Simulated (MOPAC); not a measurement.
# CH5BrO2Si (SMILES CO[SiH](O)Br): MNDOD

Aim: the vertical singlet–triplet gap of CH5BrO2Si at MNDOD, from 2 runs. 

The calculation is run with MOPAC 23.2.5.

2 further runs of the same task are left out: 2 set aside as unsound or not needed.

## (1) The system as given

CH5BrO2Si: 10 atoms, total charge 0, spin state singlet. As SMILES, `CO[SiH](O)Br`. The shape comes from a force field and isn't a relaxed structure. This is one conformer, not always the lowest.

Bond lengths: C1–O2 1.400 Å, O2–Si3 1.633 Å, Si3–O4 1.737 Å, Si3–Br5 2.220 Å, C1–H6 1.075 Å, C1–H7 1.064 Å, C1–H8 1.147 Å, Si3–H9 1.464 Å, O4–H10 0.925 Å. Some angles: C1–O2–Si3 115.8°, O2–Si3–O4 109.9°, O2–Si3–Br5 109.7°, O4–Si3–Br5 104.7°, O2–C1–H6 114.0°, O2–C1–H7 113.1°, O2–C1–H8 103.9°, O2–Si3–H9 111.6°, O4–Si3–H9 108.0°, Br5–Si3–H9 112.6°.

## (2) Energy and one-electron properties at MNDOD

File calc.mop:

```
MULLIK BONDS 1SCF VECTORS MNDOD AUX(PRECISION=6) T=10M THREADS=1


C -1.375800 1 0.346100 1 0.597500 1
O -0.546200 1 0.508400 1 -0.519000 1
Si 0.713500 1 -0.526100 1 -0.623700 1
O 1.943900 1 -0.079000 1 0.518600 1
Br 1.686000 1 -0.321700 1 -2.609300 1
H -0.905600 1 0.592400 1 1.531900 1
H -1.881200 1 -0.590200 1 0.608500 1
H -2.169100 1 1.165100 1 0.472100 1
H 0.306800 1 -1.902600 1 -0.336600 1
H 2.310700 1 0.756300 1 0.362900 1
```

The run is started by

```sh
$ mopac calc.mop
```

calc.out:

```text
MOPAC v23.2.5
MNDOD CALCULATION RESULTS

 *  MNDOD      - The MNDOD Hamiltonian to be used
 *  1SCF       - DO 1 SCF AND THEN STOP
 *  THREADS=1  - MULTI-THREADING NOT USED
 *  AUX        - OUTPUT AUXILIARY INFORMATION
 *  VECTORS    - FINAL EIGENVECTORS TO BE PRINTED
 *  BONDS      - FINAL BOND-ORDER MATRIX TO BE PRINTED
 *  MULLIK     - THE MULLIKEN ANALYSIS TO BE PERFORMED
MULLIK BONDS 1SCF VECTORS MNDOD AUX(PRECISION=6) T=10M THREADS=1

   ATOM   CHEMICAL          X               Y               Z
  NUMBER   SYMBOL      (ANGSTROMS)     (ANGSTROMS)     (ANGSTROMS)

     1       C         -1.37580000  *   0.34610000  *   0.59750000  *
     2       O         -0.54620000  *   0.50840000  *  -0.51900000  *
     3      Si          0.71350000  *  -0.52610000  *  -0.62370000  *
     4       O          1.94390000  *  -0.07900000  *   0.51860000  *
     5      Br          1.68600000  *  -0.32170000  *  -2.60930000  *
     6       H         -0.90560000  *   0.59240000  *   1.53190000  *
     7       H         -1.88120000  *  -0.59020000  *   0.60850000  *
     8       H         -2.16910000  *   1.16510000  *   0.47210000  *
     9       H          0.30680000  *  -1.90260000  *  -0.33660000  *
    10       H          2.31070000  *   0.75630000  *   0.36290000  *

          CARTESIAN COORDINATES

    NO.       ATOM           X           Y           Z

     1         C         -1.3758      0.3461      0.5975
     2         O         -0.5462      0.5084     -0.5190
     3        Si          0.7135     -0.5261     -0.6237
     4         O          1.9439     -0.0790      0.5186
     5        Br          1.6860     -0.3217     -2.6093
     6         H         -0.9056      0.5924      1.5319
     7         H         -1.8812     -0.5902      0.6085
     8         H         -2.1691      1.1651      0.4721
     9         H          0.3068     -1.9026     -0.3366
    10         H          2.3107      0.7563      0.3629

           Empirical Formula: C H5 O2 Si Br  =    10 atoms

      MOLECULAR POINT GROUP   :   C1

      RHF CALCULATION, NO. OF DOUBLY OCCUPIED LEVELS = 16

 -------------------------------------------------------------------------------
 MULLIK BONDS 1SCF VECTORS MNDOD AUX(PRECISION=6) T=10M THREADS=1

     1SCF WAS SPECIFIED, SO BFGS WAS NOT USED
     SCF FIELD WAS ACHIEVED

                              MNDOD CALCULATION

          FINAL HEAT OF FORMATION =       -140.31098 KCAL/MOL =    -587.06114 KJ/MOL

          COSMO AREA              =        136.01 SQUARE ANGSTROMS
          COSMO VOLUME            =        127.26 CUBIC ANGSTROMS

          IONIZATION POTENTIAL    =         11.121325 EV
          HOMO LUMO ENERGIES (EV) =        -11.121 -0.041
          NO. OF FILLED LEVELS    =         16
          MOLECULAR WEIGHT        =        157.0388         POINT GROUP:  C1

          MOLECULAR DIMENSIONS (Angstroms)

            Atom       Atom       Distance
            H     8   Br     5     5.15436
            H    10    H     9     3.38767
            O     4   Br     5     2.35223

          SCF CALCULATIONS        =          1

          WALL-CLOCK TIME         =      0.016 SECONDS
          COMPUTATION TIME        =      0.016 SECONDS

   ATOM   CHEMICAL          X               Y               Z
  NUMBER   SYMBOL      (ANGSTROMS)     (ANGSTROMS)     (ANGSTROMS)

     1       C         -1.37580000  *   0.34610000  *   0.59750000  *
     2       O         -0.54620000  *   0.50840000  *  -0.51900000  *
     3      Si          0.71350000  *  -0.52610000  *  -0.62370000  *
     4       O          1.94390000  *  -0.07900000  *   0.51860000  *
     5      Br          1.68600000  *  -0.32170000  *  -2.60930000  *
     6       H         -0.90560000  *   0.59240000  *   1.53190000  *
     7       H         -1.88120000  *  -0.59020000  *   0.60850000  *
     8       H         -2.16910000  *   1.16510000  *   0.47210000  *
     9       H          0.30680000  *  -1.90260000  *  -0.33660000  *
    10       H          2.31070000  *   0.75630000  *   0.36290000  *

                             CARTESIAN COORDINATES

   1    C       -1.375800000     0.346100000     0.597500000
   2    O       -0.546200000     0.508400000    -0.519000000
   3   Si        0.713500000    -0.526100000    -0.623700000
   4    O        1.943900000    -0.079000000     0.518600000
   5   Br        1.686000000    -0.321700000    -2.609300000
   6    H       -0.905600000     0.592400000     1.531900000
   7    H       -1.881200000    -0.590200000     0.608500000
   8    H       -2.169100000     1.165100000     0.472100000
   9    H        0.306800000    -1.902600000    -0.336600000
  10    H        2.310700000     0.756300000     0.362900000

           Empirical Formula: C H5 O2 Si Br  =    10 atoms

      MOLECULAR POINT GROUP   :   C1

                EIGENVECTORS

   Root No.       8         9        10        11        12        13        14        15

                 8 A       9 A      10 A      11 A      12 A      13 A      14 A      15 A

               -17.173   -15.664   -14.777   -14.110   -13.148   -12.780   -12.545   -11.277

  S   C    1   -0.0420   -0.0031   -0.0034   -0.0005   -0.0104    0.0027    0.0206    0.0158
  Px  C    1    0.4251    0.1081    0.1215    0.2683    0.0247   -0.2393    0.0125    0.0477
  Py  C    1   -0.1573   -0.2131    0.2534   -0.1144   -0.3735    0.0807   -0.0417   -0.0017
  Pz  C    1   -0.1234    0.1082    0.1370    0.1979    0.0431   -0.1810   -0.1105   -0.0254
  S   O    2   -0.1657    0.0026    0.0032    0.0314    0.1154   -0.0797   -0.0474   -0.0128
  Px  O    2    0.0340    0.1101   -0.0772   -0.0477    0.0989    0.4676    0.0549   -0.0487
  Py  O    2   -0.3204   -0.1760   -0.0538   -0.0456    0.6303    0.0319    0.0315    0.0559
  Pz  O    2    0.5934    0.0117   -0.0872   -0.0464    0.0339    0.3971    0.1819    0.0282
  S  Si    3    0.1284   -0.3421    0.0851   -0.0612   -0.0185    0.0092    0.0628    0.0165
  Px Si    3   -0.1026   -0.1703   -0.2412    0.1429    0.0867   -0.0957    0.0701   -0.0271
  Py Si    3   -0.0726    0.1655   -0.3657   -0.0019   -0.1918    0.0256    0.1230    0.0354
  Pz Si    3    0.1335    0.0719   -0.1008   -0.1443    0.0188    0.0492   -0.2997    0.0113
  x2 Si    3   -0.0110    0.0553   -0.0473    0.1254   -0.1342   -0.0140   -0.0026   -0.0405
  xz Si    3   -0.1177    0.0266    0.0281   -0.0075   -0.0243   -0.0445   -0.0303    0.0108
  z2 Si    3    0.0119    0.1107    0.0267   -0.0774   -0.0149   -0.0614    0.1123   -0.0039
  yz Si    3    0.0810    0.0084   -0.0304   -0.0579   -0.0052   -0.0077    0.0295   -0.1280
  xy Si    3    0.0796   -0.0684   -0.0214   -0.0372   -0.0051   -0.0364   -0.0293    0.0702
  S   O    4   -0.0936    0.1828    0.1232    0.0274    0.0165    0.0566    0.0628    0.0072
  Px  O    4   -0.0498   -0.0271    0.2786    0.5514    0.0398    0.4568   -0.0051    0.0264
  Py  O    4    0.2342   -0.1868   -0.1244   -0.3636    0.0138   -0.2682   -0.0268   -0.0185
  Pz  O    4   -0.0306    0.4837    0.4700   -0.3870    0.1427   -0.0150    0.3471    0.0582
  S  Br    5   -0.0082    0.2916   -0.0140   -0.0848    0.0107    0.0580   -0.2784   -0.0055
  Px Br    5    0.0377    0.0481   -0.1180    0.0478    0.0158    0.1117   -0.4461   -0.1552
  Py Br    5   -0.0349    0.0404   -0.1089    0.0094   -0.0796    0.0241   -0.0889    0.9591
  Pz Br    5   -0.0078   -0.2736   -0.0414    0.1725   -0.0182   -0.0912    0.5738    0.0379
  x2 Br    5   -0.0062    0.0016    0.0035    0.0015   -0.0054   -0.0039    0.0037    0.0013
  xz Br    5    0.0052    0.0105   -0.0100    0.0084   -0.0009    0.0076   -0.0144   -0.0026
  z2 Br    5    0.0030   -0.0240   -0.0110    0.0143   -0.0020    0.0037    0.0052   -0.0005
  yz Br    5   -0.0060    0.0064   -0.0164   -0.0015   -0.0045   -0.0009   -0.0018    0.0129
  xy Br    5    0.0104   -0.0055    0.0075   -0.0020    0.0003    0.0005    0.0008   -0.0056
  S   H    6    0.0145    0.0844    0.2218    0.2631   -0.0580   -0.3262   -0.0980    0.0126
  S   H    7   -0.0690    0.1081   -0.2696   -0.0248    0.3806    0.0627    0.0542    0.0013
  S   H    8   -0.3147   -0.2030    0.0695   -0.2785   -0.3213    0.2801   -0.0056   -0.0261
  S   H    9    0.1622   -0.3686    0.4326   -0.1487    0.3016    0.0461   -0.2505    0.1177
  S   H   10    0.1289   -0.1584   -0.0052   -0.0293    0.0233   -0.0212   -0.0513   -0.0010

   Root No.      16        17        18        19        20        21        22        23

                16 A      17 A      18 A      19 A      20 A      21 A      22 A      23 A

               -11.121    -0.041     1.811     2.367     2.548     2.861     3.519     4.353

  S   C    1   -0.0136    0.0651   -0.0493    0.1446   -0.0043    0.1052   -0.0139   -0.4170
  Px  C    1   -0.0174    0.0987   -0.1168    0.1428   -0.0219    0.5540    0.3387    0.2887
  Py  C    1    0.0181    0.0218    0.0027    0.0810   -0.1812   -0.4195    0.5290    0.0751
  Pz  C    1    0.0233   -0.1290    0.0947   -0.3048   -0.0172    0.1419    0.3551   -0.4171
  S   O    2    0.0106   -0.1031    0.0202   -0.2334    0.0397   -0.0527    0.0081   -0.0299
  Px  O    2    0.0032   -0.0614   -0.1037   -0.1391   -0.0258    0.0500   -0.0761    0.1357
  Py  O    2   -0.0323    0.1072    0.0974    0.2356   -0.1719    0.1071   -0.1056   -0.0321
  Pz  O    2   -0.0397   -0.0108   -0.0254   -0.2256   -0.0590   -0.1807   -0.0461   -0.1044
  S  Si    3   -0.0019    0.5634    0.3747    0.1618    0.0244   -0.0032    0.0106   -0.0352
  Px Si    3    0.0287    0.1472   -0.0472   -0.3955    0.6691   -0.0800    0.1203    0.0477
  Py Si    3   -0.0081    0.0417   -0.3431    0.5632    0.3540   -0.0838    0.0940   -0.1034
  Pz Si    3    0.0089   -0.4703    0.5787    0.2618    0.2546    0.0066    0.0652    0.0430
  x2 Si    3    0.0278   -0.0113    0.0466   -0.0483   -0.0617    0.0029    0.0135   -0.0357
  xz Si    3   -0.0789    0.0252   -0.0746    0.0117   -0.1124    0.0159   -0.0167    0.0517
  z2 Si    3   -0.0529    0.0113    0.0668    0.0462   -0.0488    0.0210   -0.0122    0.0095
  yz Si    3   -0.0112    0.0213   -0.0206   -0.0986   -0.0928   -0.0221   -0.0332   -0.0361
  xy Si    3    0.0036   -0.0005   -0.0702    0.1227   -0.0749   -0.0058   -0.0040   -0.0078
  S   O    4    0.0233   -0.0314   -0.1536   -0.0207   -0.1441    0.0078   -0.0348   -0.0323
  Px  O    4   -0.0513    0.0507    0.1413    0.1557    0.1654   -0.0236    0.0296   -0.0224
  Py  O    4    0.0299    0.0116   -0.0393   -0.0668   -0.0263   -0.0030   -0.0085   -0.0370
  Pz  O    4    0.2579    0.1709    0.1217    0.0053    0.2948   -0.0368    0.0626    0.0039
  S  Br    5   -0.0222   -0.1266    0.0255    0.0251   -0.0221    0.0051   -0.0028    0.0103
  Px Br    5    0.7995    0.2484   -0.0767    0.0071   -0.0651    0.0060   -0.0151   -0.0046
  Py Br    5    0.0990    0.0566    0.0325   -0.1212   -0.0500    0.0018   -0.0161   -0.0011
  Pz Br    5    0.5131   -0.4425    0.0793    0.0845   -0.0976    0.0216   -0.0150    0.0226
  x2 Br    5   -0.0050    0.0062   -0.0028    0.0037   -0.0081    0.0022   -0.0006    0.0000
  xz Br    5    0.0054   -0.0249    0.0074    0.0001    0.0060   -0.0024    0.0016    0.0000
  z2 Br    5    0.0058    0.0186   -0.0021   -0.0082    0.0093   -0.0023    0.0012   -0.0020
  yz Br    5   -0.0002   -0.0060   -0.0072    0.0187    0.0050    0.0006    0.0013   -0.0003
  xy Br    5   -0.0018    0.0031    0.0006   -0.0072   -0.0086   -0.0015   -0.0017   -0.0011
  S   H    6    0.0092   -0.0010   -0.0058    0.0182    0.0537   -0.3392   -0.4238    0.4356
  S   H    7   -0.0231    0.0134   -0.0159   -0.0252   -0.1401   -0.1976    0.4865    0.4390
  S   H    8    0.0156   -0.0519   -0.0309   -0.1309    0.1047    0.5114   -0.0628    0.3397
  S   H    9    0.0225   -0.2569   -0.4597    0.1033    0.2366   -0.0597    0.0487   -0.0451
  S   H   10   -0.0132    0.0009    0.2332   -0.0212    0.1323    0.0138    0.0341    0.0836

              NET ATOMIC CHARGES AND DIPOLE CONTRIBUTIONS

  ATOM NO.   TYPE          CHARGE      No. of ELECS.   s-Pop       p-Pop       d-Pop
    1          C           0.234077        3.7659     1.19915     2.56678
    2          O          -0.413360        6.4134     1.76502     4.64834
    3         Si           0.802479        3.1975     0.96173     1.70596     0.52983
    4          O          -0.434419        6.4344     1.76887     4.66555
    5         Br          -0.236308        7.2363     1.94116     5.28260     0.01255
    6          H           0.006634        0.9934     0.99337
    7          H           0.011115        0.9889     0.98888
    8          H           0.010666        0.9893     0.98933
    9          H          -0.211508        1.2115     1.21151
   10          H           0.230623        0.7694     0.76938
 DIPOLE           X         Y         Z       TOTAL
 POINT-CHG.    -1.674     0.700     2.027     2.721
 HYBRID         0.005     0.277     0.040     0.280
 SUM           -1.669     0.977     2.067     2.831

          ATOMIC ORBITAL ELECTRON POPULATIONS

     Atom    s        px        py        pz      x^2-y^2     xz        z^2       yz        xy
    1  C   1.19915   0.85046   0.92647   0.78984
    2  O   1.76502   1.48799   1.67703   1.48332
    3 Si   0.96173   0.55817   0.61841   0.52937   0.13313   0.11869   0.11094   0.07683   0.09024
    4  O   1.76887   1.61770   1.37381   1.67404
    5 Br   1.94116   1.82228   1.92232   1.53800   0.00072   0.00418   0.00510   0.00184   0.00071
    6  H   0.99337
    7  H   0.98888
    8  H   0.98933
    9  H   1.21151
   10  H   0.76938

          BONDING CONTRIBUTION OF EACH M.O.

  1.1352  0.9977  1.5482  0.9510  1.6250  1.8060  1.4051  1.4537  1.2358  1.5669
  0.9798  1.3645  0.9370  1.1161  0.2730  0.1963 -2.0310 -1.6792 -1.5659 -1.5746
 -1.9452 -1.9088 -1.9828 -1.8544 -1.8118 -0.3648 -0.3750 -0.3929 -0.5415 -0.5255
 -0.0171 -0.0093 -0.0095 -0.0009 -0.0011

            (VALENCIES)   BOND ORDERS

     1  C     (3.846)     8  H 0.966     6  H 0.952     7  H 0.952     2  O 0.898     3 Si 0.065     5 Br 0.012

     2  O     (2.201)     3 Si 1.173     1  C 0.898     4  O 0.038     9  H 0.024     6  H 0.023     7  H 0.021
                          5 Br 0.018

     3 Si     (4.366)     2  O 1.173     4  O 1.122     5 Br 1.058     9  H 0.892     1  C 0.065    10  H 0.037
                          8  H 0.011

     4  O     (2.116)     3 Si 1.122    10  H 0.904     5 Br 0.043     2  O 0.038

     5 Br     (1.159)     3 Si 1.058     4  O 0.043     9  H 0.026     2  O 0.018     1  C 0.012

     6  H     (1.000)     1  C 0.952     2  O 0.023     7  H 0.014

     7  H     (1.000)     1  C 0.952     2  O 0.021     6  H 0.014

     8  H     (1.000)     1  C 0.966     3 Si 0.011

     9  H     (0.955)     3 Si 0.892     5 Br 0.026     2  O 0.024

    10  H     (0.947)     4  O 0.904     3 Si 0.037

           MULLIKEN POPULATION ANALYSIS

        MULLIKEN POPULATIONS AND CHARGES

      NO.  ATOM   POPULATION      CHARGE
        1    C     3.912651      0.087349
        2    O     6.643879     -0.643879
        3   Si     2.194333      1.805667
        4    O     6.642832     -0.642832
        5   Br     7.538735     -0.538735
        6    H     0.978267      0.021733
        7    H     0.972386      0.027614
        8    H     0.963902      0.036098
        9    H     1.389735     -0.389735
       10    H     0.763281      0.236719

 *                    *
 * JOB ENDED NORMALLY *
 *                    *

 TOTAL JOB TIME:             0.03 SECONDS

 == MOPAC DONE ==
```

Wall time 0.04 s (1 thread of Arm Neoverse N1, shared host).

Atomic charges (e):

| atom | program's own | Mulliken |
| --- | --- | --- |
| C1 | +0.234 | +0.087 |
| O2 | -0.413 | -0.644 |
| Si3 | +0.802 | +1.806 |
| O4 | -0.434 | -0.643 |
| Br5 | -0.236 | -0.539 |
| H6 | +0.007 | +0.022 |
| H7 | +0.011 | +0.028 |
| H8 | +0.011 | +0.036 |
| H9 | -0.212 | -0.390 |
| H10 | +0.231 | +0.237 |

(Continued in part 2 of 2.)
